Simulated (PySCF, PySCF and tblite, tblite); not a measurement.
# C₅H₉NO: a scan of ring puckering, part 4 of 4

PySCF and tblite. Atoms count from 0. Earlier steps stand in the parts before.

### 20 Couplings, coordinate held at 6.7: B3LYP/6-31G*+pcJ-1

Job settings and geometry (Å):

```
{"job": {"kind": "j", "xc": "B3LYP", "basis": {"default": "6-31G*", "H": "pcJ-1"}, "nuclei": ["H"], "every": 2, "pop": false}, "charge": 0, "multiplicity": 1}
C      2.359458     0.235316     0.356059
O      1.812427    -0.697125    -0.551526
C      0.487490    -1.054653    -0.269572
C     -0.526803     0.039471    -0.602754
C     -2.012688    -0.354107    -0.388971
C     -1.875312     0.627566     0.725983
N     -0.701648     1.058090     0.460368
H      2.424340    -0.196116     1.362582
H      3.359909     0.461047    -0.007887
H      1.761897     1.149401     0.401961
H      0.279768    -1.924851    -0.900027
H      0.376923    -1.340900     0.787846
H     -0.280703     0.483887    -1.569891
H     -2.219687    -1.392754    -0.133408
H     -2.680496    -0.029339    -1.183723
H     -2.546603     0.978873     1.491710
```

The log of the run:

```text
coarse grid: 13160 points
cycle   1  E = -325.8220867271  dE =  9.507e-01  |g| = 6.323e-01  |ddm| = 3.497e+00
cycle   2  E = -325.6962300220  dE =  1.259e-01  |g| = 1.017e+00  |ddm| = 1.548e+00
cycle   3  E = -325.9053760417  dE = -2.091e-01  |g| = 1.324e-01  |ddm| = 1.029e+00
cycle   4  E = -325.9084396694  dE = -3.064e-03  |g| = 6.874e-02  |ddm| = 1.439e-01
cycle   5  E = -325.9094087543  dE = -9.691e-04  |g| = 2.106e-02  |ddm| = 6.288e-02
cycle   6  E = -325.9095029721  dE = -9.422e-05  |g| = 4.915e-03  |ddm| = 2.094e-02
cycle   7  E = -325.9095081166  dE = -5.145e-06  |g| = 6.279e-04  |ddm| = 4.315e-03
final grid: 126592 points
cycle   8  E = -325.8538516408  dE = -3.950e-05  |g| = 7.000e-03  |ddm| = 2.477e-02
cycle   9  E = -325.8538445448  dE =  7.096e-06  |g| = 9.081e-03  |ddm| = 1.414e-02
cycle  10  E = -325.8538635444  dE = -1.900e-05  |g| = 1.396e-03  |ddm| = 8.205e-03
cycle  11  E = -325.8538639447  dE = -4.003e-07  |g| = 3.363e-04  |ddm| = 1.298e-03
cycle  12  E = -325.8538639622  dE = -1.752e-08  |g| = 1.855e-04  |ddm| = 3.614e-04
cycle  13  E = -325.8538639693  dE = -7.146e-09  |g| = 3.164e-05  |ddm| = 1.658e-04
cycle  14  E = -325.8538639695  dE = -1.971e-10  |g| = 8.537e-06  |ddm| = 3.110e-05
converged SCF energy = -325.8538639695

Indirect spin-spin couplings (Hz)
  i      j    bonds     total        FC       PSO       DSO        SD
  7 H    8 H    2    -11.851   -11.238     1.955    -2.568         -
  7 H    9 H    2     -9.515    -9.049     1.737    -2.203         -
  7 H   10 H    4     -0.859    -0.328     1.093    -1.624         -
  7 H   11 H    4      0.838     0.300    -1.184     1.723         -
  7 H   12 H    5     -0.435    -0.032     0.941    -1.343         -
  7 H   13 H    6     -0.164    -0.001     0.382    -0.545         -
  7 H   14 H    6     -0.326     0.006     0.768    -1.100         -
  7 H   15 H    7     -0.154     0.019     0.340    -0.512         -
  8 H    9 H    2    -11.652   -11.065     1.913    -2.500         -
  8 H   11 H    4     -0.977    -0.366     1.233    -1.844         -
  8 H   12 H    5     -0.169     0.051     0.465    -0.685         -
  8 H   13 H    6     -0.295     0.039     0.759    -1.093         -
  8 H   14 H    6     -0.355    -0.038     0.726    -1.044         -
  8 H   15 H    7     -0.371    -0.039     0.690    -1.022         -
  9 H   10 H    4     -1.382    -0.712     1.370    -2.040         -
  9 H   11 H    4      0.550     0.593     0.095    -0.137         -
  9 H   12 H    5      0.250    -0.025    -0.599     0.874         -
  9 H   13 H    6     -0.198     0.075     0.623    -0.896         -
  9 H   14 H    6     -0.235     0.018     0.580    -0.833         -
  9 H   15 H    7     -0.287    -0.074     0.358    -0.571         -
 10 H   11 H    2    -12.367   -12.037     1.465    -1.795         -
 10 H   12 H    3      1.758     1.809     0.381    -0.432         -
 10 H   13 H    4      0.453     0.041    -0.797     1.209         -
 10 H   14 H    4      0.392     0.592     0.453    -0.652         -
 10 H   15 H    5     -0.557    -0.090     0.984    -1.452         -
 11 H   12 H    3      8.860     9.720     1.729    -2.589         -
 11 H   13 H    4      0.189    -0.157    -0.646     0.991         -
 11 H   14 H    4     -0.760    -0.289     1.131    -1.603         -
 12 H   13 H    3      1.031     1.668     1.445    -2.082         -
 12 H   14 H    3      4.666     4.497    -0.045     0.215         -
 12 H   15 H    4      0.402     1.256     1.464    -2.318         -
 13 H   14 H    2    -16.523   -16.112     2.034    -2.445         -
 13 H   15 H    3     -0.203     0.229     1.000    -1.432         -
 14 H   15 H    3      0.396     0.850     1.044    -1.498         -
```

It took 23 s on 1 thread of Intel Xeon at 2.80GHz, shared host; peak memory 0.97 GiB.

In short: HOMO -6.67 eV, LUMO -0.22 eV; dipole 2.25 D.

### 21 Couplings, coordinate held at 31.7: B3LYP/6-31G*+pcJ-1

Job settings and geometry (Å):

```
{"job": {"kind": "j", "xc": "B3LYP", "basis": {"default": "6-31G*", "H": "pcJ-1"}, "nuclei": ["H"], "every": 2, "pop": false}, "charge": 0, "multiplicity": 1}
C      2.260971     0.291415     0.380836
O      1.786717    -0.752383    -0.443086
C      0.443851    -1.071321    -0.218650
C     -0.519827    -0.014277    -0.736144
C     -2.011310    -0.299740    -0.437930
C     -1.598831     0.431168     0.795465
N     -0.723357     1.175263     0.221796
H      2.285080    -0.025509     1.430846
H      3.270664     0.514183     0.043636
H      1.630732     1.181597     0.296760
H      0.264377    -1.998879    -0.772521
H      0.253205    -1.249903     0.853577
H     -0.242093     0.274602    -1.756119
H     -2.349464    -1.340120    -0.410088
H     -2.669927     0.303982    -1.048964
H     -2.088550     0.611137     1.742133
```

The log of the run:

```text
coarse grid: 13160 points
cycle   1  E = -325.7890352454  dE =  9.668e-01  |g| = 6.305e-01  |ddm| = 3.491e+00
cycle   2  E = -325.6343865569  dE =  1.546e-01  |g| = 1.074e+00  |ddm| = 1.637e+00
cycle   3  E = -325.8700071227  dE = -2.356e-01  |g| = 1.584e-01  |ddm| = 1.130e+00
cycle   4  E = -325.8744332192  dE = -4.426e-03  |g| = 8.282e-02  |ddm| = 1.794e-01
cycle   5  E = -325.8758309474  dE = -1.398e-03  |g| = 2.296e-02  |ddm| = 7.733e-02
cycle   6  E = -325.8759468618  dE = -1.159e-04  |g| = 5.239e-03  |ddm| = 2.455e-02
cycle   7  E = -325.8759527771  dE = -5.915e-06  |g| = 7.534e-04  |ddm| = 4.998e-03
final grid: 126592 points
cycle   8  E = -325.8205322993  dE = -3.978e-05  |g| = 6.962e-03  |ddm| = 2.383e-02
cycle   9  E = -325.8205249789  dE =  7.320e-06  |g| = 9.113e-03  |ddm| = 1.475e-02
cycle  10  E = -325.8205440807  dE = -1.910e-05  |g| = 1.249e-03  |ddm| = 8.609e-03
cycle  11  E = -325.8205443888  dE = -3.082e-07  |g| = 3.277e-04  |ddm| = 1.235e-03
cycle  12  E = -325.8205444017  dE = -1.291e-08  |g| = 2.168e-04  |ddm| = 4.113e-04
cycle  13  E = -325.8205444119  dE = -1.016e-08  |g| = 3.965e-05  |ddm| = 1.994e-04
cycle  14  E = -325.8205444122  dE = -3.158e-10  |g| = 1.032e-05  |ddm| = 3.695e-05
converged SCF energy = -325.8205444122

Indirect spin-spin couplings (Hz)
  i      j    bonds     total        FC       PSO       DSO        SD
  7 H    8 H    2    -11.543   -10.932     1.952    -2.563         -
  7 H    9 H    2     -9.908    -9.465     1.686    -2.129         -
  7 H   10 H    4     -0.952    -0.410     1.110    -1.651         -
  7 H   11 H    4      0.763     0.244    -1.165     1.684         -
  7 H   12 H    5     -0.457    -0.033     0.980    -1.404         -
  7 H   13 H    6     -0.239    -0.016     0.511    -0.734         -
  7 H   14 H    6     -0.400    -0.065     0.793    -1.129         -
  8 H    9 H    2    -11.921   -11.348     1.875    -2.448         -
  8 H   11 H    4     -1.016    -0.397     1.231    -1.849         -
  8 H   12 H    5     -0.215     0.007     0.464    -0.686         -
  8 H   13 H    6     -0.319     0.030     0.788    -1.137         -
  8 H   14 H    6     -0.271     0.059     0.757    -1.087         -
  8 H   15 H    7     -0.401    -0.070     0.714    -1.045         -
  9 H   10 H    4     -1.387    -0.713     1.354    -2.028         -
  9 H   11 H    4      0.469     0.487     0.023    -0.041         -
  9 H   12 H    5      0.187    -0.049    -0.521     0.758         -
  9 H   13 H    6     -0.275     0.040     0.710    -1.025         -
  9 H   15 H    7     -0.347    -0.195     0.265    -0.418         -
 10 H   11 H    2    -12.076   -11.763     1.394    -1.707         -
 10 H   12 H    3      1.649     1.664     0.293    -0.307         -
 10 H   13 H    4      0.273    -0.112    -0.774     1.159         -
 10 H   14 H    4      0.274     0.628     0.817    -1.171         -
 10 H   15 H    5     -0.408     0.020     0.943    -1.371         -
 11 H   12 H    3      8.731     9.608     1.727    -2.604         -
 11 H   14 H    4     -1.171    -0.671     1.240    -1.740         -
 11 H   15 H    5      1.070     0.997    -0.091     0.164         -
 12 H   13 H    3     -0.303     0.180     1.139    -1.622         -
 12 H   14 H    3      4.940     4.868     0.091    -0.019         -
 12 H   15 H    4      6.977     7.884     1.638    -2.546         -
 13 H   14 H    2     -9.365    -8.888     2.040    -2.516         -
 13 H   15 H    3     -1.767    -1.358     0.957    -1.366         -
 14 H   15 H    3     -0.055     0.499     1.089    -1.644         -
```

It took 23 s on 1 thread of Intel Xeon at 2.80GHz, shared host; peak memory 0.97 GiB.

In short: HOMO -6.58 eV, LUMO -0.83 eV; dipole 2.07 D.

### 22 The scan in numbers

Job settings and geometry (Å):

```
{"job": {"smiles": "COCC1CC=N1", "charge": 0, "mult": 1, "motion": "ring puckering", "what": "4-membered ring", "atoms": [3, 4, 5, 6], "ring": [3, 4, 5, 6], "study": "scan", "drives": [{"terms": [["t", [3, 4, 5, 6], 1]], "values": [-40, -32, -24, -16, -8, 0, 8, 16, 24, 32, 40]}], "seed": 764, "jobs": [{"kind": "nmr", "xc": "PBE0", "basis": "pcSseg-1", "every": 1}, {"kind": "j", "xc": "B3LYP", "basis": {"default": "6-31G*", "H": "pcJ-1"}, "nuclei": ["H"], "every": 2}], "xc": "PBE0", "basis": "pcSseg-1", "kind": "scan"}, "charge": 0, "multiplicity": 1}
C      2.361221     0.227689     0.341967
O      1.820196    -0.694506    -0.579504
C      0.500662    -1.069201    -0.290447
C     -0.520820     0.037627    -0.551186
C     -2.011017    -0.356561    -0.372827
C     -1.924652     0.680687     0.696230
N     -0.698721     1.009430     0.553439
H      2.417356    -0.213643     1.344431
H      3.364154     0.457413    -0.011646
H      1.763371     1.141056     0.393643
H      0.282117    -1.909239    -0.957040
H      0.412001    -1.405403     0.754643
H     -0.282445     0.541016    -1.490174
H     -2.187512    -1.375253    -0.032258
H     -2.668233    -0.128737    -1.210021
H     -2.635274     1.082043     1.399339
```

The log of the run:

```text
coordinate    xTB      DFT (kcal/mol)
   -31.80   20.642   21.211
   -25.70   12.854   13.185
   -19.50    7.053    7.208
   -13.20    3.081    3.157
    -6.70    0.762    0.788
     0.00    0.000    0.000
     6.70    0.739    0.740
    13.30    2.993    3.147
    19.60    6.897    7.238
    25.70   12.588   13.179
    31.70   20.266   21.299
```

Shieldings (ppm) of atoms that vary much, hydrogens weighed ten times:

| coordinate (°) | DFT energy (kcal/mol) | N6 | O1 | C2 | C5 | H11 |
| --- | --- | --- | --- | --- | --- | --- |
| -31.8 | 21.21 | -209.8 | 300.7 | 105.9 | -12.4 | 28.02 |
| -25.7 | 13.19 | -203.5 | 301.8 | 107.3 | -10.2 | 28.11 |
| -19.5 | 7.21 | -197.7 | 302.9 | 108.5 | -7.6 | 28.19 |
| -13.2 | 3.16 | -193.2 | 303.0 | 109.1 | -5.2 | 28.25 |
| -6.7 | 0.79 | -191.4 | 303.4 | 109.3 | -3.8 | 28.34 |
| 0.0 | 0.00 | -191.1 | 303.0 | 108.4 | -3.3 | 28.45 |
| 6.7 | 0.74 | -193.4 | 301.6 | 106.7 | -4.3 | 28.61 |
| 13.3 | 3.15 | -198.7 | 298.3 | 103.7 | -6.5 | 28.75 |
| 19.6 | 7.24 | -206.4 | 294.2 | 100.3 | -9.6 | 28.89 |
| 25.7 | 13.18 | -217.1 | 290.7 | 97.3 | -13.5 | 28.97 |
| 31.7 | 21.30 | -228.9 | 286.6 | 95.1 | -17.1 | 28.96 |

Couplings (Hz) that vary most:

| coordinate (°) | H12–H15 | H13–H14 | H12–H13 | H14–H15 | H13–H15 | H12–H14 |
| --- | --- | --- | --- | --- | --- | --- |
| -31.8 | -2.8 | -9.1 | 5.2 | -1.7 | -0.2 | 3.5 |
| -19.5 | -4.1 | -13.6 | 3.3 | -0.9 | 0.5 | 4.2 |
| -6.7 | -3.1 | -16.4 | 2.0 | -0.2 | 0.4 | 4.5 |
| 6.7 | 0.4 | -16.5 | 1.0 | 0.4 | -0.2 | 4.7 |
| 19.6 | 4.4 | -13.8 | 0.3 | 0.6 | -1.0 | 4.9 |
| 31.7 | 7.0 | -9.4 | -0.3 | -0.1 | -1.8 | 4.9 |

### 23 Summary of results

What follows sums up all 4 parts.

```
                   quantity                          value
energy range along the scan  DFT 21.30, xTB 20.64 kcal/mol
             range of σ(N6)           -228.9 to -191.1 ppm
```

**Reading.** The coupling H12–H15 swings from -4.1 to 7.0 Hz along the coordinate. The DFT energy changes by 21.30 kcal/mol over the points computed, against kT of 0.59 kcal/mol at 298 K.
